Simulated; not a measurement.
# Y2SeF2 (element-swapped structure): how the settings move a relaxation, part 2 of 3

Aim: see which settings change the result for Y2SeF2 (element-swapped structure), by how much, and at what cost.

Reference level DFT r2SCAN, plane waves, PAW, scalar-relativistic, no spin polarisation. Earlier steps stand in the parts before.

### 3 Changing settings: symmetry.detect false, mp_grid.grid [2, 2, 1], dr2_threshold 1.0e-08, tolerance left out

input.yaml reads:

```yaml
crystal:
  lattice:
    - [1.987585, 3.442596, 0.0]
    - [-1.987585, 3.442596, 0.0]
    - [0.0, 0.0, 7.078359]
  atoms:
    - { symbol: Se, position: [0.0, 0.0, 0.0] }
    - { symbol: F, position: [0.3333, 0.3334, 0.62] }
    - { symbol: F, position: [0.6667, 0.6666, 0.38] }
    - { symbol: "Y", position: [0.3333, 0.3334, 0.29] }
    - { symbol: "Y", position: [0.6667, 0.6666, 0.71] }
  symmetry: { detect: false }
kpoints:
  mp_grid: { grid: [2, 2, 1], shift: [0, 0, 0] }
magnetization:
  spin_polarized: false
scf:
  occupations: { method: fermi_dirac }
  convergence: { dr2_threshold: 1.0e-08 }
hamiltonian:
  pseudopotentials: { kind: paw }
  xc: r2scan
basis:
  ecutwfc: 500
output:
  forces: true
  stress: true
  eigenvalues: true
relax:
  max_steps: 40
  cell: {}
```

On the command line:

```console
$ dft run input.yaml --threads 1 --pin off --max-ram 2560MiB --backend cpu --events-out ev --progress --plain --runs-dir out
```

The program printed:

```text
Warning: relax.cell: scf.convergence.dr2_threshold = 1e-8 eV is looser than the 5e-10 eV advised for a relaxation that steers and ends on the stress (1e-10 eV for each atom of the cell: 5). What an SCF threshold leaves in a stress goes as its square root, and in the free energy as the threshold itself, and one threshold admits the most on a small cell: of the crystals measured, under no hybrid functional and no lock of the moments, on runs that ended without the residual-converged pass, on stresses that held no estimate of that error, the worst erred by over 100 MPa in a component at 1e-7 eV an atom and by under 5 at 1e-10. Set scf.convergence.dr2_threshold to 5e-10 eV or tighter. The threshold is an SCF's pass mark: one that does not reach it within its budget of iterations ends unconverged, or closes short of it on a stop that the run arms, and scf.convergence.dr2_threshold's page says what that costs each kind of run
Warning: RAYON_NUM_THREADS=1 ignored (pool sized by the plan → 1); use --threads N
The last accepted step is kept in <dir> (removed where the run ends without a failure and the disk answers)
the start keeps a symmetry that the run doesn't impose, so 5 atoms are moved at random by 1.00e-2 Å, to let the relaxation leave a saddle point. relax.escape_saddle: false keeps them in place
Engine: dft, x86_64-unknown-linux-gnu
Pseudopotentials: kind: paw
Pseudopotential: Se, paw, valence charge 16, recommended cutoff 500 eV (meta_gga), Se.paw
Pseudopotential: F, paw, valence charge 7, recommended cutoff 500 eV (meta_gga), F.paw
Pseudopotential: Y, paw, valence charge 11, recommended cutoff 500 eV (meta_gga), Y.paw
Functional definition: r2SCAN
  parameter k0 = 0.174
  parameter k1 = 0.065
  parameter a1 = 4.9479
  exchange = r2scan_x(k0 = k0, k1 = k1, a1 = a1)
  correlation = r2scan_c
Crystal: 5 atoms, lattice volume = 96.867 Å³
Basis set: ecut = 500 eV, 2443 PW (Γ), exchange–correlation on 120×120×216 points (64 copies of the dense FFT grid, shifted against one another)
Bands: 32, of which v1, the nominal top of the filled ones, is band 26 counted from 1 (25 counted from 0)
Symmetry: 1 space group operations
k-points: 4
Non-local potential: Se, projectors of the file, l = 0: 2, l = 1: 2, l = 2: 3, l = 3: 1
Non-local potential: F, projectors of the file, l = 0: 2, l = 1: 2, l = 2: 1
Non-local potential: Y, projectors of the file, l = 0: 3, l = 1: 2, l = 2: 2, l = 3: 1
PAW form: soft (Blöchl's): semilocal exchange-correlation on the pseudo side does not see the compensation charge
PAW frozen core: Se, regenerated for the run's functional (the file was generated under x = pbe(κ = 0.804, μ = 0.2195149727645171), c = pbe(β = 0.06672455060314922))
PAW frozen core: F, regenerated for the run's functional (the file was generated under x = pbe(κ = 0.804, μ = 0.2195149727645171), c = pbe(β = 0.06672455060314922))
PAW frozen core: Y, regenerated for the run's functional (the file was generated under x = pbe(κ = 0.804, μ = 0.2195149727645171), c = pbe(β = 0.06672455060314922))
PAW one-centre angular grid: Se, 590 points (default); XC on 160 Gauss nodes
PAW one-centre angular grid: F, 302 points (default); XC on 160 Gauss nodes
PAW one-centre angular grid: Y, 590 points (default); XC on 160 Gauss nodes
Initial density: superposition of atomic densities (neutral atoms: chi_scale 0, normalization atom), corrected by the library's trained network
Initial wavefunctions: pseudopotential atomic-orbital guess
Functional: x = r2scan, c = r2scan; τ floored in thin density (d = 2e-4 eV/Å³)
SCF iter   1: F=—  HF=-14826.340219 eV  |F-HF|=—  |Δ(HF+E_count)|=         —  Δρ=1.47e-2  dr2=3.18e-1  dr2_τ=1.05e-1  ethr=1.77e-3  ⟨swp⟩=5.0  Hψ=515  notcnv=0
preconditioner: auto → Resta (q_TF=auto, 2.460 Å⁻¹)  ε∞=4.2  [insulator: Δε(μ)=1.829 eV  Ē_g=9.861 eV  σ=0.100 eV  W_gap=1.00  n_scr=22 (ndim 8)  ℏωp=17.7 eV  f_vac=0.000  D(μ)=0.00/eV (n_scr^D=0)  ε∞_Penn≈4.2]
SCF iter   2: F=—  HF=-14826.356590 eV  |F-HF|=—  |Δ(HF+E_count)|=   1.64e-2  Δρ=6.06e-3  dr2=4.88e-2  dr2_τ=3.80e-3  ethr=6.11e-4  ⟨swp⟩=2.0  Hψ=220  notcnv=0
SCF iter   3: F=—  HF=-14826.347526 eV  |F-HF|=—  |Δ(HF+E_count)|=   9.06e-3  Δρ=2.26e-3  dr2=5.78e-3  dr2_τ=3.70e-4  ethr=9.39e-5  ⟨swp⟩=3.0  Hψ=244  notcnv=0
SCF iter   4: F=—  HF=-14826.347570 eV  |F-HF|=—  |Δ(HF+E_count)|=   4.43e-5  Δρ=7.79e-4  dr2=6.13e-4  dr2_τ=2.63e-5  ethr=1.11e-5  ⟨swp⟩=2.8  Hψ=201  notcnv=0
SCF iter   5: F=—  HF=-14826.347673 eV  |F-HF|=—  |Δ(HF+E_count)|=   1.02e-4  Δρ=1.43e-4  dr2=3.05e-5  dr2_τ=2.20e-6  ethr=1.18e-6  ⟨swp⟩=2.2  Hψ=200  notcnv=0
SCF iter   6: F=—  HF=-14826.347670 eV  |F-HF|=—  |Δ(HF+E_count)|=   2.53e-6  Δρ=9.77e-5  dr2=5.74e-6  dr2_τ=6.79e-7  ethr=5.86e-8  ⟨swp⟩=2.0  Hψ=232  notcnv=0
SCF iter   7: F=—  HF=-14826.347664 eV  |F-HF|=—  |Δ(HF+E_count)|=   6.56e-6  Δρ=1.89e-5  dr2=3.97e-7  dr2_τ=2.93e-8  ethr=1.10e-8  ⟨swp⟩=2.0  Hψ=232  notcnv=0
SCF iter   8: F=—  HF=-14826.347664 eV  |F-HF|=—  |Δ(HF+E_count)|=   6.90e-8  Δρ=3.91e-6  dr2=1.21e-8  dr2_τ=1.60e-9  ethr=7.64e-10  ⟨swp⟩=2.0  Hψ=169  notcnv=0
SCF iter   9: F=-14826.347664 eV  HF=-14826.347664 eV  |F-HF|=1.42e-10  |Δ(HF+E_count)|=   1.10e-8  Δρ=6.40e-7  dr2=4.27e-10  dr2_τ=2.93e-11  ethr=1.92e-11  ⟨swp⟩=4.5  Hψ=413  notcnv=0
SCF 1 converged in 9 iterations: F = -14826.347664 eV  dr2 = 4.27e-10
relax step   1: F+E_penalty+E_count = -14826.34766387 eV  Δ(F+E_penalty+E_count) = +0.000e0 eV  max|allowed force component| = 1.335e0 eV/Å  Δτ_max = 0.0000 Å  P = -4.097 GPa  Ω = 96.867 Å³  (9 SCF iters, accepted)
Crystal: 5 atoms, lattice volume = 92.065 Å³
Basis set: ecut = 500 eV, 2371 PW (Γ), exchange–correlation on 120×120×216 points (64 copies of the dense FFT grid, shifted against one another)
Initial density: handed on by an earlier stage of this run
Initial wavefunctions: those handed on with the density
iter 1 solved again at ethr=2.94e-3 eV; its pass at ethr=3.10e-3 eV (dr2=1.53e0 eV) is discarded
SCF iter   1: F=—  HF=-14827.421497 eV  |F-HF|=—  |Δ(HF+E_count)|=         —  Δρ=2.07e-2  dr2=1.55e0  dr2_τ=1.97e0  ethr=2.94e-3  ⟨swp⟩=1.0  Hψ=671  notcnv=0
preconditioner: auto → Resta (q_TF=auto, 2.481 Å⁻¹)  ε∞=4.7  [insulator: Δε(μ)=1.069 eV  Ē_g=9.441 eV  σ=0.100 eV  W_gap=0.99  n_scr=22 (ndim 8)  ℏωp=18.2 eV  f_vac=0.000  D(μ)=0.07/eV (n_scr^D=0)  ε∞_Penn≈4.7]
SCF iter   2: F=—  HF=-14827.007345 eV  |F-HF|=—  |Δ(HF+E_count)|=   4.14e-1  Δρ=8.81e-3  dr2=2.36e-1  dr2_τ=9.78e-3  ethr=2.94e-3  ⟨swp⟩=3.0  Hψ=238  notcnv=0
SCF iter   3: F=—  HF=-14826.973696 eV  |F-HF|=—  |Δ(HF+E_count)|=   3.36e-2  Δρ=3.59e-3  dr2=1.82e-2  dr2_τ=1.61e-3  ethr=4.54e-4  ⟨swp⟩=2.8  Hψ=226  notcnv=0
SCF iter   4: F=—  HF=-14826.971010 eV  |F-HF|=—  |Δ(HF+E_count)|=   2.69e-3  Δρ=1.13e-3  dr2=1.50e-3  dr2_τ=4.00e-5  ethr=3.50e-5  ⟨swp⟩=2.0  Hψ=168  notcnv=0
SCF iter   5: F=—  HF=-14826.970940 eV  |F-HF|=—  |Δ(HF+E_count)|=   7.07e-5  Δρ=2.78e-4  dr2=6.79e-5  dr2_τ=1.81e-5  ethr=2.88e-6  ⟨swp⟩=2.0  Hψ=178  notcnv=0
SCF iter   6: F=—  HF=-14826.970956 eV  |F-HF|=—  |Δ(HF+E_count)|=   1.67e-5  Δρ=1.23e-4  dr2=1.68e-5  dr2_τ=5.66e-7  ethr=1.31e-7  ⟨swp⟩=2.8  Hψ=231  notcnv=0
SCF iter   7: F=—  HF=-14826.970959 eV  |F-HF|=—  |Δ(HF+E_count)|=   2.61e-6  Δρ=2.52e-5  dr2=8.47e-7  dr2_τ=6.45e-8  ethr=3.24e-8  ⟨swp⟩=2.0  Hψ=232  notcnv=0
SCF iter   8: F=—  HF=-14826.970956 eV  |F-HF|=—  |Δ(HF+E_count)|=   3.19e-6  Δρ=1.37e-5  dr2=1.81e-7  dr2_τ=1.32e-8  ethr=1.63e-9  ⟨swp⟩=2.0  Hψ=232  notcnv=0
SCF iter   9: F=-14826.970956 eV  HF=-14826.970956 eV  |F-HF|=2.73e-9  |Δ(HF+E_count)|=   7.79e-8  Δρ=2.50e-6  dr2=7.40e-9  dr2_τ=6.31e-10  ethr=1.92e-11  ⟨swp⟩=4.2  Hψ=517  notcnv=0
SCF 2 converged in 9 iterations: F = -14826.970956 eV  dr2 = 7.40e-9
relax step   2: F+E_penalty+E_count = -14826.97095581 eV  Δ(F+E_penalty+E_count) = -6.233e-1 eV  max|allowed force component| = 8.284e-1 eV/Å  Δτ_max = 0.1425 Å  P = -2.713 GPa  Ω = 92.065 Å³  energy of the carried Pulay correction = +2.120e-3 eV  (9 SCF iters, accepted)
Crystal: 5 atoms, lattice volume = 86.082 Å³
Basis set: ecut = 500 eV, 2165 PW (Γ), exchange–correlation on 120×120×216 points (64 copies of the dense FFT grid, shifted against one another)
SCF iter   1: F=—  HF=-14828.185801 eV  |F-HF|=—  |Δ(HF+E_count)|=         —  Δρ=3.70e-2  dr2=3.74e0  dr2_τ=5.37e0  ethr=3.10e-3  ⟨swp⟩=6.5  Hψ=497  notcnv=0
preconditioner: auto → Kerker (q_TF=auto, 2.508 Å⁻¹)  [metal: Δε(μ)=0.115 eV  Ē_g=9.356 eV  σ=0.100 eV  W_gap=0.26  n_scr=22 (ndim 8)  ℏωp=18.8 eV  f_vac=0.000  D(μ)=3.10/eV (n_scr^D=22)]
SCF iter   2: F=—  HF=-14827.483099 eV  |F-HF|=—  |Δ(HF+E_count)|=   7.03e-1  Δρ=2.02e-2  dr2=1.89e0  dr2_τ=1.68e-2  ethr=3.10e-3  ⟨swp⟩=2.8  Hψ=219  notcnv=0
SCF iter   3: F=—  HF=-14827.148317 eV  |F-HF|=—  |Δ(HF+E_count)|=   3.35e-1  Δρ=9.91e-3  dr2=3.98e-1  dr2_τ=1.14e-2  ethr=3.10e-3  ⟨swp⟩=3.8  Hψ=227  notcnv=0
SCF iter   4: F=—  HF=-14827.082676 eV  |F-HF|=—  |Δ(HF+E_count)|=   6.56e-2  Δρ=5.98e-3  dr2=4.20e-2  dr2_τ=2.01e-3  ethr=7.66e-4  ⟨swp⟩=3.0  Hψ=222  notcnv=0
SCF iter   5: F=—  HF=-14827.082095 eV  |F-HF|=—  |Δ(HF+E_count)|=   5.81e-4  Δρ=2.02e-3  dr2=4.05e-3  dr2_τ=3.79e-4  ethr=8.07e-5  ⟨swp⟩=2.0  Hψ=182  notcnv=0
SCF iter   6: F=—  HF=-14827.082574 eV  |F-HF|=—  |Δ(HF+E_count)|=   4.79e-4  Δρ=7.08e-4  dr2=5.76e-4  dr2_τ=2.09e-5  ethr=7.79e-6  ⟨swp⟩=2.0  Hψ=203  notcnv=0
SCF iter   7: F=—  HF=-14827.082823 eV  |F-HF|=—  |Δ(HF+E_count)|=   2.49e-4  Δρ=2.45e-4  dr2=7.61e-5  dr2_τ=4.22e-6  ethr=1.11e-6  ⟨swp⟩=2.0  Hψ=232  notcnv=0
SCF iter   8: F=—  HF=-14827.082785 eV  |F-HF|=—  |Δ(HF+E_count)|=   3.87e-5  Δρ=1.20e-4  dr2=1.56e-5  dr2_τ=6.80e-7  ethr=1.46e-7  ⟨swp⟩=2.0  Hψ=232  notcnv=0
SCF iter   9: F=—  HF=-14827.082791 eV  |F-HF|=—  |Δ(HF+E_count)|=   5.98e-6  Δρ=2.54e-5  dr2=6.66e-7  dr2_τ=5.40e-8  ethr=3.00e-8  ⟨swp⟩=2.0  Hψ=172  notcnv=0
SCF iter  10: F=—  HF=-14827.082787 eV  |F-HF|=—  |Δ(HF+E_count)|=   3.63e-6  Δρ=6.71e-6  dr2=3.87e-8  dr2_τ=2.17e-9  ethr=1.28e-9  ⟨swp⟩=2.2  Hψ=215  notcnv=0
SCF iter  11: F=-14827.082787 eV  HF=-14827.082787 eV  |F-HF|=6.52e-9  |Δ(HF+E_count)|=   6.65e-8  Δρ=2.04e-6  dr2=4.43e-9  dr2_τ=1.58e-10  ethr=1.92e-11  ⟨swp⟩=5.8  Hψ=521  notcnv=0
SCF 3 converged in 11 iterations: F = -14827.082787 eV  dr2 = 4.43e-9
relax step   3: F+E_penalty+E_count = -14827.08278695 eV  Δ(F+E_penalty+E_count) = -1.118e-1 eV  max|allowed force component| = 1.107e0 eV/Å  Δτ_max = 0.1968 Å  P = +3.123 GPa  Ω = 86.082 Å³  energy of the carried Pulay correction = +5.035e-3 eV  (11 SCF iters, accepted)
[... 14 lines left out ...]
relax step   4: F+E_penalty+E_count = -14827.18166363 eV  Δ(F+E_penalty+E_count) = -9.888e-2 eV  max|allowed force component| = 2.279e-1 eV/Å  Δτ_max = 0.1006 Å  P = -0.755 GPa  Ω = 89.304 Å³  energy of the carried Pulay correction = +3.425e-3 eV  (9 SCF iters, accepted)
[... 12 lines left out ...]
relax step   5: F+E_penalty+E_count = -14827.19491740 eV  Δ(F+E_penalty+E_count) = -1.325e-2 eV  max|allowed force component| = 5.933e-2 eV/Å  Δτ_max = 0.0293 Å  P = -0.149 GPa  Ω = 88.671 Å³  energy of the carried Pulay correction = +3.733e-3 eV  (8 SCF iters, accepted)
[... 11 lines left out ...]
relax step   6: F+E_penalty+E_count = -14827.19553629 eV  Δ(F+E_penalty+E_count) = -6.189e-4 eV  max|allowed force component| = 4.189e-3 eV/Å  Δτ_max = 0.0085 Å  P = +0.028 GPa  Ω = 88.514 Å³  energy of the carried Pulay correction = +3.811e-3 eV  (7 SCF iters, accepted)
Basis set: ecut = 500 eV, 2251 PW (Γ), exchange–correlation on 120×120×200 points (64 copies of the dense FFT grid, shifted against one another)
Initial wavefunctions: pseudopotential atomic-orbital guess (no wavefunctions were taken with the density)
iter 1 solved again at ethr=3.01e-8 eV; its pass at ethr=3.10e-3 eV (dr2=1.57e-5 eV) is discarded
SCF iter   1: F=—  HF=-14827.190624 eV  |F-HF|=—  |Δ(HF+E_count)|=         —  Δρ=3.75e-4  dr2=1.19e-5  dr2_τ=6.66e-5  ethr=3.01e-8  ⟨swp⟩=3.0  Hψ=862  notcnv=0
preconditioner: auto → Resta (q_TF=auto, 2.497 Å⁻¹)  ε∞=4.5  [insulator: Δε(μ)=1.055 eV  Ē_g=9.864 eV  σ=0.100 eV  W_gap=0.99  n_scr=22 (ndim 8)  ℏωp=18.5 eV  f_vac=0.000  D(μ)=0.07/eV (n_scr^D=0)  ε∞_Penn≈4.5]
SCF iter   2: F=—  HF=-14827.190657 eV  |F-HF|=—  |Δ(HF+E_count)|=   3.30e-5  Δρ=1.92e-4  dr2=3.54e-6  dr2_τ=6.56e-6  ethr=2.29e-8  ⟨swp⟩=2.0  Hψ=204  notcnv=0
SCF iter   3: F=—  HF=-14827.190666 eV  |F-HF|=—  |Δ(HF+E_count)|=   8.31e-6  Δρ=4.32e-5  dr2=6.12e-7  dr2_τ=1.87e-7  ethr=6.82e-9  ⟨swp⟩=2.0  Hψ=204  notcnv=0
SCF iter   4: F=—  HF=-14827.190666 eV  |F-HF|=—  |Δ(HF+E_count)|=   2.12e-8  Δρ=5.65e-6  dr2=1.25e-8  dr2_τ=1.82e-9  ethr=1.18e-9  ⟨swp⟩=2.0  Hψ=188  notcnv=0
SCF iter   5: F=-14827.190666 eV  HF=-14827.190666 eV  |F-HF|=5.64e-10  |Δ(HF+E_count)|=   7.91e-9  Δρ=1.49e-6  dr2=1.16e-9  dr2_τ=1.84e-10  ethr=1.92e-11  ⟨swp⟩=4.2  Hψ=392  notcnv=0
SCF 7 converged in 5 iterations: F = -14827.190666 eV  dr2 = 1.16e-9
relax step   7: F+E_penalty+E_count = -14827.19066559 eV  Δ(F+E_penalty+E_count) = +4.871e-3 eV  max|allowed force component| = 3.088e-3 eV/Å  Δτ_max = 0.0000 Å  P = +0.043 GPa  Ω = 88.514 Å³  stress off target by 4.58e-2 GPa  SCF on the basis re-selected at this cell (its energy is not comparable with the rows above)  (5 SCF iters)
basis re-selected at this cell: Δ(F+E_penalty+E_count) = +4.871e-3 eV, ΔP = +0.015 GPa vs the last step (what re-selecting the basis moved, of the pressure what is left beyond the Pulay correction that the steps carried, after the strain that the cell walked since its last selection, with what the two solves' SCF thresholds leave and, on support functions, any second-order correction that the steps lacked; it is no measure of the basis error at this ecutwfc). The dense FFT grid was sized anew with the basis: this SCF ran on 30×30×50 points, the steps before it on 30×30×54, so part of this shift can come from that change (see relax.cell in the input reference). This SCF's stress stands 4.58e-2 GPa from its target on what of the cell is left free (relax.cell.stress_tol is 5.00e-2 GPa) and its largest allowed force component is 3.09e-3 eV/Å (relax.f_tol is 1.00e-2 eV/Å): within both
WARN: the relaxation ended near the 4 symmetry operations of its rattled start. A stable structure does so, and so can a saddle point along a move or strain that wasn't checked. `relax.random_displacement` or `relax.escape_saddle: true` tries the moves, and a distorted `crystal.lattice` a strain
SCF converged after 5 iterations
Free energy (F): -14827.190666 eV
Harris-Foulkes:  -14827.190666 eV  (|F-HF|=5.64e-10)
Internal energy: -14827.186142 eV  (E = F + TS)
E sigma→0 (E₀):  -14827.188404 eV
Entropy (-TS):   -0.004523 eV (-0.905 meV/atom)
Fermi energy:    12.558735 eV
--- Per-component energies (eV) ---
  E_band       = -612.744740
  E_kinetic    = 1150.509998
  E_local      = -4531.966541  (includes V_loc(G=0)·N_el)
  E_nonlocal   = -351.577262
  E_hartree    = 1946.414582
  E_xc         = -597.718667
  E_vxc        = -788.128985  (∫ρ·V_xc dr)
  E_paw        = -8014.085081  (= ΣΔE_a)
  E_vpaw       = -30.433048  (= ΣTr[D̂ρ^β])
  E_aug_tail   = 0.001791  (compensation charges beyond the density's cutoff)
  E_vtau       = 46.018853  (kinetic-family band-sum trace: ∫τ·v_τ [+ j·A + Jᵃ·Aᵃ] dr)
  E_ewald      = -4426.629503
  E_core_change = -2.135460  (= ΣΔE_core)
  E_smearing   = -0.004523  (= −TS)
  E_closure    = 0.000000  (closes the sum)
  Σ components = -14827.190666   (vs F -14827.190666, Δ=0.00e0)
--- Forces (eV/Å), atoms counted from 1 ---
  atom   1  Se     0.00001409     0.00002731    -0.00000285
  atom   2  F      0.00054160    -0.00076817    -0.00287467
  atom   3  F      0.00014967    -0.00044541     0.00308619
  atom   4  Y     -0.00034620     0.00035138    -0.00254967
  atom   5  Y     -0.00035966     0.00083330     0.00233074
  max |Σ_I F_I| component: 1.03e-5 eV/Å
--- Stress (GPa, compression-positive) ---
        0.045617       0.000580      -0.000899
        0.000580       0.042909       0.002150
       -0.000899       0.002150       0.039370
  P = ⅓ Tr σ = 0.0426 GPa (0.426 kbar)
--- Band table (eV) ---
  k-point 0: bands = ["-37.5288", "-37.5287", "-37.5247", "-37.4996", "-37.4996", "-33.2167", "-33.1900", "-16.1403", "-15.2889", "-12.4859", "-12.4856", "-12.4779", "-12.4536", "-12.4533", "-12.2438", "-3.0134", "3.3793", "3.4916", "3.4925", "3.9378", "4.3389", "4.3391", "6.9792", "8.2636", "8.2642", "12.0656", "13.1203", "13.1223", "13.8073", "14.6349", "14.6350", "14.6583"]
  k-point 1: bands = ["-37.5295", "-37.5288", "-37.5244", "-37.4997", "-37.4991", "-33.1891", "-33.1792", "-15.9804", "-15.7259", "-12.6566", "-12.6479", "-12.5608", "-12.4905", "-12.2543", "-12.1025", "-2.6469", "3.1556", "3.3787", "3.6006", "4.3415", "4.3536", "4.7827", "6.0658", "7.2272", "7.7240", "11.3798", "14.2561", "14.4437", "14.9104", "15.0897", "15.6349", "15.7911"]
  k-point 2: bands = ["-37.5295", "-37.5288", "-37.5244", "-37.4997", "-37.4991", "-33.1891", "-33.1792", "-15.9804", "-15.7261", "-12.6566", "-12.6479", "-12.5608", "-12.4904", "-12.2542", "-12.1026", "-2.6469", "3.1556", "3.3789", "3.6007", "4.3415", "4.3536", "4.7828", "6.0658", "7.2270", "7.7241", "11.3795", "14.2561", "14.4435", "14.9102", "15.0897", "15.6348", "15.7910"]
  k-point 3: bands = ["-37.5295", "-37.5288", "-37.5244", "-37.4997", "-37.4991", "-33.1890", "-33.1792", "-15.9805", "-15.7264", "-12.6565", "-12.6481", "-12.5605", "-12.4902", "-12.2538", "-12.1026", "-2.6471", "3.1557", "3.3796", "3.6008", "4.3414", "4.3535", "4.7831", "6.0658", "7.2264", "7.7249", "11.3786", "14.2561", "14.4429", "14.9100", "15.0894", "15.6344", "15.7907"]
--- Relaxed structure (6 steps of the walk, 6 accepted, 1 SCFs on fresh bases) ---
  F+E_penalty+E_count = -14827.19066559 eV   max|allowed force component| = 3.088e-3 eV/Å   (the final SCF, on the basis selected at the relaxed cell)
  cell:  # Å, volume = 88.5135 Å³
    - [1.9631055889708273, 3.400642383046465, -0.00021376895283891227]
    - [-1.9630274595604544, 3.400597274981471, -0.0002868076145450499]
    - [0.0001300557884154878, -0.0005146204566163696, 6.629586485566053]
  atoms:
    - { symbol: Se, position: [0.0008029670782389109, 0.0001972936649639562, 0.0005732599615615679] }
    - { symbol: F, position: [0.3341484146642174, 0.33366498853580906, 0.5999323970696666] }
    - { symbol: F, position: [0.6674594570749163, 0.6669025899700702, 0.40120717354800184] }
    - { symbol: Y, position: [0.3341602800150362, 0.3335727076915306, 0.25398004139539365] }
    - { symbol: Y, position: [0.6674471071523806, 0.6668065425179776, 0.7471666899376558] }
```

Wall time 31 s (1 thread of Intel Xeon 6975P-C (Granite Rapids), shared host); peak memory 0.61 GiB.

Changing the use of symmetry, k-point mesh and convergence setting moves the energy by -194.0 meV/atom, and the gap on the mesh goes from 0.39 to 1.05 eV and the final volume goes from 89.36 to 88.51 Å³. The energy is not variational in the mesh, so the sign tells nothing. Of the settings changed, the mesh is the one that moves energies this far. A gap read on a mesh depends on which points the mesh holds, and a coarse mesh shifts the density too. The variant is not converged in its settings.

(Continued in part 3 of 3.)
